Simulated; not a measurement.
# PbO: one candidate of a structure search, part 3 of 4

Aim: relax a trial structure of PbO and see where it ends.

DFT PBE, scalar-relativistic, plane waves, PAW.

### 6 Relaxing again on a mesh for the new cell

The input, input.yaml:

```yaml
crystal:
  lattice:
    - [-5.8209790691, 5.8209790691, 1.9616016107]
    - [5.8209790691, -5.8209790691, 1.9616016107]
    - [5.8209790691, 5.8209790691, -1.9616016107]
  atoms:
    - { symbol: Pb, position: [0.2533982228, 0.125, 0.6283982228] }
    - { symbol: Pb, position: [0.4966017772, 0.625, 0.3716017772] }
    - { symbol: Pb, position: [0.875, 0.5033982228, 0.1283982228] }
    - { symbol: Pb, position: [0.375, 0.7466017772, 0.8716017772] }
    - { symbol: O, position: [0.875, 0.7680687852, 0.3930687852] }
    - { symbol: O, position: [0.375, 0.4819312148, 0.6069312148] }
    - { symbol: O, position: [0.2319312148, 0.625, 0.1069312148] }
    - { symbol: O, position: [0.5180687852, 0.125, 0.8930687852] }
basis:
  ecutwfc: 420
kpoints:
  mp_grid: { grid: [8, 8, 8] }
hamiltonian:
  xc: pbe
scf:
  occupations: { method: gaussian, width: 0.02 }
output:
  forces: true
  stress: true
  eigenvalues: true
  write_density: true
  write_potential: true
  elf: true
  volumetric_format: npy
relax:
  adjacent_minimum: "off"
  f_tol: 0.01
  max_steps: 80
  cell: { stress_tol: 0.05 }
```

Command:

```bash
> dft run input.yaml --threads 1 --pin off --max-ram 2560MiB --backend cpu --events-out ev --progress --plain --runs-dir out
```

Log:

```text
Warning: RAYON_NUM_THREADS=1 ignored (pool sized by the plan → 1); use --threads N
basis.fft_grid_basis auto: the FFT boxes are laid along the combinations [[1, 1, 0], [0, 1, 0], [0, 0, 1]] of the cell's own vectors, 3.923, 8.463 and 8.463 Å long. The dense box has 27×60×60 points. Along the cell's own vectors, as sized, it would have 60×60×60, 2.22 times as many. Of the 8 symmetry operations that the crystal satisfies within crystal.symmetry.tolerance (time reversal apart; of a slab, those that keep its plane) the dense box along the cell's own vectors carries 8, and the one as laid loses 7 of those. basis.fft_grid_basis: typed keeps the cell's own vectors: state it where this run's energies or levels are differenced outside the engine with another run's, or held beside a run that keeps those vectors. Those combinations have planes normal to reciprocal vector 3, as the cell's own vectors have. Each planar average written beside output.write_density, output.write_potential has a row for each plane of the box: 60. The volumetric files lie along those combinations, not along the cell's own vectors: a cube or XSF file states them, and fields.json those of NumPy files.
Engine: dft, aarch64-unknown-linux-gnu
Pseudopotentials: kind: paw
Pseudopotential: Pb, paw, valence charge 14, recommended cutoff 420 eV (normal), Pb.paw
Pseudopotential: O, paw, valence charge 6, recommended cutoff 420 eV (normal), O.paw
Functional definition: PBE
  parameter kappa = 0.804
  parameter beta = 0.06672455060314922
  exchange = pbe_x(kappa = kappa, mu = beta*pi^2/3)
  correlation = pbe_c(beta = beta)
Crystal: 8 atoms, lattice volume = 265.866 Å³
Basis set: ecut = 420 eV, 5239 PW (Γ), FFT grids on a1+a2, a2, a3, exchange–correlation on 54×120×120 points (8 copies of the dense FFT grid, shifted against one another)
Bands: 48, of which v1, the nominal top of the filled ones, is band 40 counted from 1 (39 counted from 0)
Symmetry: 8 space group operations
Space group: I-42d (ITA 122), of the structure as read, at distance tolerance 6.4e-5 Å
k-points: 59 of 512 (time reversal used)
Non-local potential: Pb, projectors of the file, l = 0: 2, l = 1: 2, l = 2: 2, l = 3: 2
Non-local potential: O, projectors of the file, l = 0: 2, l = 1: 2, l = 2: 1
PAW form: soft (Blöchl's): semilocal exchange-correlation on the pseudo side does not see the compensation charge
PAW one-centre angular grid: Pb, 590 points (default); XC on 64 Gauss nodes
PAW one-centre angular grid: O, 110 points (default); XC on 64 Gauss nodes
Initial density: superposition of atomic densities (neutral atoms: chi_scale 0, normalization atom), corrected by the library's trained network
Initial wavefunctions: pseudopotential atomic-orbital guess
Functional: x = pbe(κ = 0.804, μ = 0.2195149727645171), c = pbe(β = 0.06672455060314922)
SCF iter   1: F=—  HF=-49890.892412 eV  |F-HF|=—  |Δ(HF+E_count)|=         —  Δρ=4.94e-3  dr2=6.75e-2  ethr=1.77e-3  ⟨swp⟩=8.3  Hψ=12744  notcnv=0  defer=2
preconditioner: auto → Resta (q_TF=auto, 2.233 Å⁻¹)  ε∞=3.1  [insulator: Δε(μ)=1.856 eV  Ē_g=14.118 eV  σ=0.020 eV  W_gap=1.00  n_scr=48 (ndim 8)  ℏωp=20.4 eV  f_vac=0.302  D(μ)=0.00/eV (n_scr^D=0)  ε∞_Penn≈3.1]
SCF iter   2: F=—  HF=-49890.887543 eV  |F-HF|=—  |Δ(HF+E_count)|=   4.87e-3  Δρ=3.52e-3  dr2=2.15e-2  ethr=8.43e-5  ⟨swp⟩=2.8  Hψ=5493  notcnv=0  defer=201
SCF iter   3: F=—  HF=-49890.884689 eV  |F-HF|=—  |Δ(HF+E_count)|=   2.85e-3  Δρ=1.14e-3  dr2=2.46e-3  ethr=2.69e-5  ⟨swp⟩=2.0  Hψ=3646  notcnv=0  defer=201
SCF iter   4: F=—  HF=-49890.886661 eV  |F-HF|=—  |Δ(HF+E_count)|=   1.97e-3  Δρ=1.65e-4  dr2=1.38e-4  ethr=3.07e-6  ⟨swp⟩=2.0  Hψ=3833  notcnv=0  defer=201
SCF iter   5: F=—  HF=-49890.886976 eV  |F-HF|=—  |Δ(HF+E_count)|=   3.15e-4  Δρ=5.60e-5  dr2=1.73e-5  ethr=1.73e-7  ⟨swp⟩=2.0  Hψ=3827  notcnv=0  defer=201
SCF iter   6: F=—  HF=-49890.886865 eV  |F-HF|=—  |Δ(HF+E_count)|=   1.11e-4  Δρ=1.83e-5  dr2=1.08e-6  ethr=2.16e-8  ⟨swp⟩=2.4  Hψ=4210  notcnv=0  defer=201
SCF iter   7: F=—  HF=-49890.886866 eV  |F-HF|=—  |Δ(HF+E_count)|=   8.03e-7  Δρ=4.84e-6  dr2=1.00e-7  ethr=1.35e-9  ⟨swp⟩=2.0  Hψ=3569  notcnv=0  defer=201
SCF iter   8: F=-49890.886866 eV  HF=-49890.886866 eV  |F-HF|=6.77e-10  |Δ(HF+E_count)|=   4.46e-8  Δρ=1.24e-6  dr2=6.00e-9  ethr=1.25e-10  ⟨swp⟩=15.4  Hψ=21325  notcnv=0
SCF 1 converged in 8 iterations: F = -49890.886866 eV  dr2 = 6.00e-9
relax step   1: F+E_penalty+E_count = -49890.88686571 eV  Δ(F+E_penalty+E_count) = +0.000e0 eV  max|allowed force component| = 1.929e-3 eV/Å  Δτ_max = 0.0000 Å  P = +0.015 GPa  Ω = 265.866 Å³  (8 SCF iters, dr2 threshold 1.00e-7 eV, accepted)
Initial density: handed on by an earlier stage of this run
Initial wavefunctions: pseudopotential atomic-orbital guess (no wavefunctions were taken with the density)
iter 1 solved again at ethr=1.25e-7 eV; its pass at ethr=3.10e-3 eV (dr2=1.00e-4 eV) is discarded
SCF iter   1: F=—  HF=-49890.886994 eV  |F-HF|=—  |Δ(HF+E_count)|=         —  Δρ=3.30e-6  dr2=3.05e-8  ethr=1.25e-7  ⟨swp⟩=3.3  Hψ=20269  notcnv=0
eigensolver tolerance schedule: the retry pair's looser diagonalisation over-reported the residual by 3288.62 of it (diagonalisation noise at 0.15 of the residual, at the tolerance the schedule requests for it); recorded, not acted on — ethr = c·dr2/N_el stays at c = 1.0e-1
preconditioner: auto → Resta (q_TF=auto, 2.233 Å⁻¹)  ε∞=3.1  [insulator: Δε(μ)=1.773 eV  Ē_g=14.092 eV  σ=0.020 eV  W_gap=1.00  n_scr=48 (ndim 8)  ℏωp=20.4 eV  f_vac=0.302  D(μ)=0.00/eV (n_scr^D=0)  ε∞_Penn≈3.1]
SCF iter   2: F=—  HF=-49890.886866 eV  |F-HF|=—  |Δ(HF+E_count)|=   1.29e-4  Δρ=4.54e-6  dr2=5.08e-8  ethr=3.81e-11  ⟨swp⟩=3.4  Hψ=6457  notcnv=0
SCF iter   3: F=—  HF=-49890.886866 eV  |F-HF|=—  |Δ(HF+E_count)|=   8.80e-9  Δρ=1.40e-6  dr2=5.41e-9  ethr=3.81e-11  ⟨swp⟩=2.0  Hψ=3540  notcnv=0
SCF iter   4: F=—  HF=-49890.886866 eV  |F-HF|=—  |Δ(HF+E_count)|=  2.84e-10  Δρ=6.11e-7  dr2=1.29e-9  ethr=6.76e-12  ⟨swp⟩=2.0  Hψ=5192  notcnv=0
SCF iter   5: F=—  HF=-49890.886866 eV  |F-HF|=—  |Δ(HF+E_count)|=  2.18e-11  Δρ=5.43e-7  dr2=8.59e-10  ethr=1.61e-12  ⟨swp⟩=1.3  Hψ=3270  notcnv=0
SCF iter   6: F=—  HF=-49890.886866 eV  |F-HF|=—  |Δ(HF+E_count)|=  5.82e-11  Δρ=3.33e-7  dr2=3.02e-10  ethr=1.07e-12  ⟨swp⟩=1.1  Hψ=2837  notcnv=0
SCF iter   7: F=-49890.886866 eV  HF=-49890.886866 eV  |F-HF|=7.28e-12  |Δ(HF+E_count)|=  8.00e-11  Δρ=1.00e-7  dr2=3.03e-11  ethr=1.00e-12  ⟨swp⟩=5.9  Hψ=14106  notcnv=0
SCF 2 converged in 7 iterations: F = -49890.886866 eV  dr2 = 3.03e-11
relax step   2: F+E_penalty+E_count = -49890.88686572 eV  Δ(F+E_penalty+E_count) = -2.852e-9 eV  max|allowed force component| = 1.933e-3 eV/Å  Δτ_max = 0.0000 Å  P = +0.015 GPa  Ω = 265.866 Å³  stress off target by 2.09e-2 GPa  SCF on the basis re-selected at this cell (its energy is not comparable with the rows above)  (7 SCF iters)
basis re-selected at this cell: Δ(F+E_penalty+E_count) = -2.852e-9 eV, ΔP = +0.000 GPa vs the last step (what re-selecting the basis moved, of the pressure what is left beyond the Pulay correction that the steps carried, after the strain that the cell walked since its last selection, with what the two solves' SCF thresholds leave and, on support functions, any second-order correction that the steps lacked; it is no measure of the basis error at this ecutwfc). This SCF's stress stands 2.09e-2 GPa from its target on what of the cell is left free (relax.cell.stress_tol is 5.00e-2 GPa) and its largest allowed force component is 1.93e-3 eV/Å (relax.f_tol is 1.00e-2 eV/Å): within both
WARN: The input density's exchange-correlation potential varies sharply where the density is thin. Do not read a vacuum level from v_tot or v_xc, or from such a field of the output density. On a cell that repeats whose density bears no net charge and no dipole along the vacuum's axis use v_es (v_loc + v_h of the components); under efield.dipole_correction with no amplitude use v_es + v_field, which holds any external_charges[].barrier, or the levels of the report's work_function block, which leave it out; under a non-zero efield.amplitude the vacuum is tilted and has no level; on a cell that repeats and bears such a dipole with no correction it is tilted too, and efield.dipole_correction with no amplitude gives each side of its ramp a level where efield: is served; in a cell that repeats whose density bears a net charge (total_charge, or a fill off its count) it is curved and has none; of a slab under crystal.periodic whose density bears no net charge use v_es, which has a level on each side, short of where the two are joined; of another it falls or rises all the way out and has none; of a slab beside external_charges read slab_vacuum_level instead, which it has where they leave it neutral. The grid or the basis barely resolves most such structure, and the values can differ between equally converged runs; as a rule a tighter scf.convergence.dr2_threshold does not remove it. Where the density itself ripples (under the LDA too) a higher basis.ecutwfc lessens it. The files hold the spikes' plane waves up to the density's cutoff. Files: v_tot and the like, and their columns of v_z.tsv (output.write_potential); v_xc and the like, and their columns of v_comp_z.tsv (output.write_potential_components); where files of the output density stand in their place, no point of their own thin density is over the threshold below, and this is of outcome.potential() and, of a run that writes arrays (npy), the arrays of these names. Measured: with its Gaussian average of σ = 0.25 Å subtracted twice, the exchange-correlation potential is over 0.1 eV at 312 of the grid points where the equally averaged density (valence and model cores) is under 1e-3 e/Å³, and 2.07 eV at the most among them, at an averaged density of 7.6e-4 e/Å³. See output.write_potential in the manual, Limitations
SCF converged after 7 iterations
Free energy (F): -49890.886866 eV
Harris-Foulkes:  -49890.886866 eV  (|F-HF|=7.28e-12)
Internal energy: -49890.886866 eV  (E = F + TS)
E sigma→0 (E₀):  -49890.886866 eV
Fermi energy:    3.898791 eV
--- Per-component energies (eV) ---
  E_band       = -610.727455
  E_kinetic    = 1843.165027
  E_local      = -9125.518419  (includes V_loc(G=0)·N_el)
  E_nonlocal   = 1594.678322
  E_hartree    = 3726.589017
  E_xc         = -1174.089287
  E_vxc        = -899.951731  (∫ρ·V_xc dr)
  E_paw        = -42251.317045  (= ΣΔE_a)
  E_vpaw       = -1476.288277  (= ΣTr[D̂ρ^β])
  E_aug_tail   = 0.009622  (compensation charges beyond the density's cutoff)
  E_ewald      = -4504.404102
  E_smearing   = -0.000000  (= −TS)
  E_closure    = -0.000000  (closes the sum)
  Σ components = -49890.886866   (vs F -49890.886866, Δ=0.00e0)
--- Forces (eV/Å), atoms counted from 1 ---
  atom   1  Pb    -0.00000000     0.00068254     0.00000000
  atom   2  Pb    -0.00000000    -0.00068254    -0.00000000
  atom   3  Pb     0.00068254    -0.00000000    -0.00000000
  atom   4  Pb    -0.00068254     0.00000000     0.00000000
  atom   5  O      0.00193307     0.00000000    -0.00000000
  atom   6  O     -0.00193307     0.00000000    -0.00000000
  atom   7  O      0.00000000    -0.00193307    -0.00000000
  atom   8  O      0.00000000     0.00193307     0.00000000
  max |Σ_I F_I| component: 7.59e-18 eV/Å
--- Stress (GPa, compression-positive) ---
        0.020937      -0.000000       0.000000
       -0.000000       0.020937      -0.000000
        0.000000      -0.000000       0.003045
  P = ⅓ Tr σ = 0.0150 GPa (0.150 kbar)
--- Band table (eV; the first three rows and the last of 59) ---
  k-point 0: bands = ["-14.3566", "-14.3566", "-14.2285", "-14.1398", "-12.9734", "-12.9734", "-12.9049", "-12.9037", "-12.8820", "-12.8820", "-12.8606", "-12.8606", "-12.7947", "-12.7921", "-12.6954", "-12.6892", "-12.6474", "-12.6304", "-12.6155", "-12.6155", "-12.4407", "-12.4033", "-11.1782", "-11.1782", "-4.4618", "-4.4618", "-3.6911", "-3.1282", "0.1785", "0.3413", "0.6181", "1.2196", "1.2196", "1.7717", "1.7717", "2.2044", "2.2541", "2.3772", "2.9328", "2.9328", "5.2171", "5.2171", "5.5194", "6.1963", "7.3474", "7.9356", "8.4684", "8.4684"]
  k-point 1: bands = ["-14.3569", "-14.3568", "-14.2248", "-14.1430", "-12.9734", "-12.9734", "-12.9048", "-12.9038", "-12.8820", "-12.8820", "-12.8606", "-12.8606", "-12.7945", "-12.7922", "-12.6952", "-12.6895", "-12.6464", "-12.6303", "-12.6161", "-12.6159", "-12.4392", "-12.4047", "-11.1782", "-11.1782", "-4.4653", "-4.4643", "-3.6684", "-3.1498", "0.1958", "0.3720", "0.6022", "1.1849", "1.2517", "1.7458", "1.7849", "2.2065", "2.2525", "2.3792", "2.9027", "2.9292", "5.1285", "5.1805", "5.6442", "6.2893", "7.2821", "7.9174", "8.4683", "8.5435"]
  k-point 2: bands = ["-14.3578", "-14.3574", "-14.2146", "-14.1522", "-12.9735", "-12.9735", "-12.9047", "-12.9039", "-12.8819", "-12.8819", "-12.8607", "-12.8606", "-12.7942", "-12.7924", "-12.6946", "-12.6902", "-12.6433", "-12.6304", "-12.6177", "-12.6169", "-12.4349", "-12.4085", "-11.1784", "-11.1784", "-4.4732", "-4.4707", "-3.6051", "-3.2108", "0.2450", "0.4603", "0.5563", "1.0840", "1.3369", "1.6877", "1.8289", "2.2126", "2.2457", "2.3464", "2.8521", "2.9176", "5.0111", "5.0927", "5.8808", "6.5387", "7.0820", "7.8920", "8.3841", "8.4601"]
  k-point 58: bands = ["-14.3565", "-14.3565", "-14.1850", "-14.1850", "-12.9736", "-12.9736", "-12.9042", "-12.9042", "-12.8819", "-12.8819", "-12.8608", "-12.8608", "-12.7932", "-12.7932", "-12.6924", "-12.6924", "-12.6377", "-12.6377", "-12.6148", "-12.6148", "-12.4221", "-12.4221", "-11.1795", "-11.1795", "-4.4675", "-4.4675", "-3.4369", "-3.4369", "0.4211", "0.4211", "1.1508", "1.1508", "1.2718", "1.2718", "1.8351", "1.8351", "2.2316", "2.2316", "2.9526", "2.9526", "4.7852", "4.7852", "6.6879", "6.6879", "7.5182", "7.5182", "7.7914", "7.7914"]
--- Relaxed structure (1 steps of the walk, 1 accepted, 1 SCFs on fresh bases) ---
  F+E_penalty+E_count = -49890.88686572 eV   max|allowed force component| = 1.933e-3 eV/Å   (the final SCF, on the basis selected at the relaxed cell)
  cell:  # Å, volume = 265.8660 Å³
    - [-5.8209790691, 5.8209790691, 1.9616016107]
    - [5.8209790691, -5.8209790691, 1.9616016107]
    - [5.8209790691, 5.8209790691, -1.9616016107]
  atoms:
    - { symbol: Pb, position: [0.2533982228, 0.125, 0.6283982228] }
    - { symbol: Pb, position: [0.4966017772, 0.625, 0.3716017771999999] }
    - { symbol: Pb, position: [0.875, 0.5033982228, 0.12839822279999996] }
    - { symbol: Pb, position: [0.37500000000000006, 0.7466017772, 0.8716017772] }
    - { symbol: O, position: [0.875, 0.7680687852, 0.3930687852] }
    - { symbol: O, position: [0.375, 0.48193121479999995, 0.6069312147999999] }
    - { symbol: O, position: [0.23193121480000004, 0.625, 0.10693121480000004] }
    - { symbol: O, position: [0.5180687852, 0.125, 0.8930687852] }
```

It took 3.1 min on 1 thread of Arm Neoverse V1, shared host; peak memory 0.77 GiB.

Step by step:

```csv
step,energy from step 1 (eV/cell),largest force component (eV/Å),pressure (GPa),volume (Å³)
1,0.0000,0.0019,0.01,265.87
2,0.0000,0.0019,0.01,265.87
```

Step 1 is the start. Step 2 repeats the geometry before it on a plane-wave basis chosen anew for that cell, so its energy need not be comparable with the rows above.

Lengths and angles in the start's conventional setting:

|  | before | after | change |
| --- | --- | --- | --- |
| a (Å) | 11.642 | 11.642 | 0.0 % |
| b (Å) | 11.642 | 11.642 | 0.0 % |
| c (Å) | 3.923 | 3.923 | 0.0 % |
| volume (Å³/atom) | 33.23 | 33.23 | 0.0 % |
| shortest distance (Å) | 2.179 | 2.179 | 0.0 % |
| space group (0.01 Å) | I-42d | I-42d | same |

The run keeps the 8 symmetry operations of the start, so it could not have lowered the symmetry.

Axes a, b and c in the maps are those of this run's conventional cell (a, b, c = 11.642, 11.642, 3.923 Å).

Density in a lattice plane of the grid's cell (edges 11.64 and 3.92 Å, at 0.250 of the third edge), which holds Pb and O.

Values in e/Å³, 6 rows by 12 columns:
```
0.01 0.01 0.04 0.17 5.27 1.03 0.15 4.77 3.87 0.13 0.06 0.04
0.04 0.07 0.18 0.13 0.62 0.21 0.08 0.95 0.75 0.17 0.24 0.29
0.12 0.54 2.27 0.15 0.07 0.03 0.02 0.09 0.09 0.15 2.12 2.65
0.15 1.03 5.27 0.17 0.04 0.01 0.01 0.04 0.06 0.13 3.87 4.77
0.08 0.21 0.62 0.13 0.18 0.07 0.04 0.29 0.24 0.17 0.74 0.95
0.02 0.03 0.07 0.15 2.28 0.54 0.12 2.65 2.12 0.15 0.10 0.09
```
Columns run along the first of these edges and rows up along the second, over one cell in 12 and 6 even steps from the bottom left corner. Atoms in the plane (fractional): Pb at (0.88, 0.38), Pb at (0.62, 0.88), O at (0.36, 0.88), O at (0.14, 0.38).

ELF in the same plane.

Ten even steps from ' ' (0.01) to '@' (0.84):
```
            ::%%####@@::--++..  ::--..          
..  --++==....--%%@@##..::++++====::::::::==++++
::::@@@@@@##..  ......    ----::......::--..--++
--::@@####%%::                      ..--::  ..++
::..##@@%%--....==++--  ..++++==::::::::====++++
    ......  ..##@@@@@@::::++--..--::......::----
```
Columns run along the first of these edges and rows up along the second, over one cell in 24 and 6 even steps from the bottom left corner. Atoms in the plane (fractional): Pb at (0.88, 0.38), Pb at (0.62, 0.88), O at (0.36, 0.88), O at (0.14, 0.38).

Both are smooth fields of the valence electrons: close to the nuclei they are not physical.

Outside the cores ELF peaks at 0.85 beside O, off the lines to its neighbours, 0.6 Å from O; 0.85 in the shell around O, 0.6 Å from O; 0.56 beside Pb, off the lines to its neighbours, 1.5 Å from Pb.

[end of part 3 of 4]
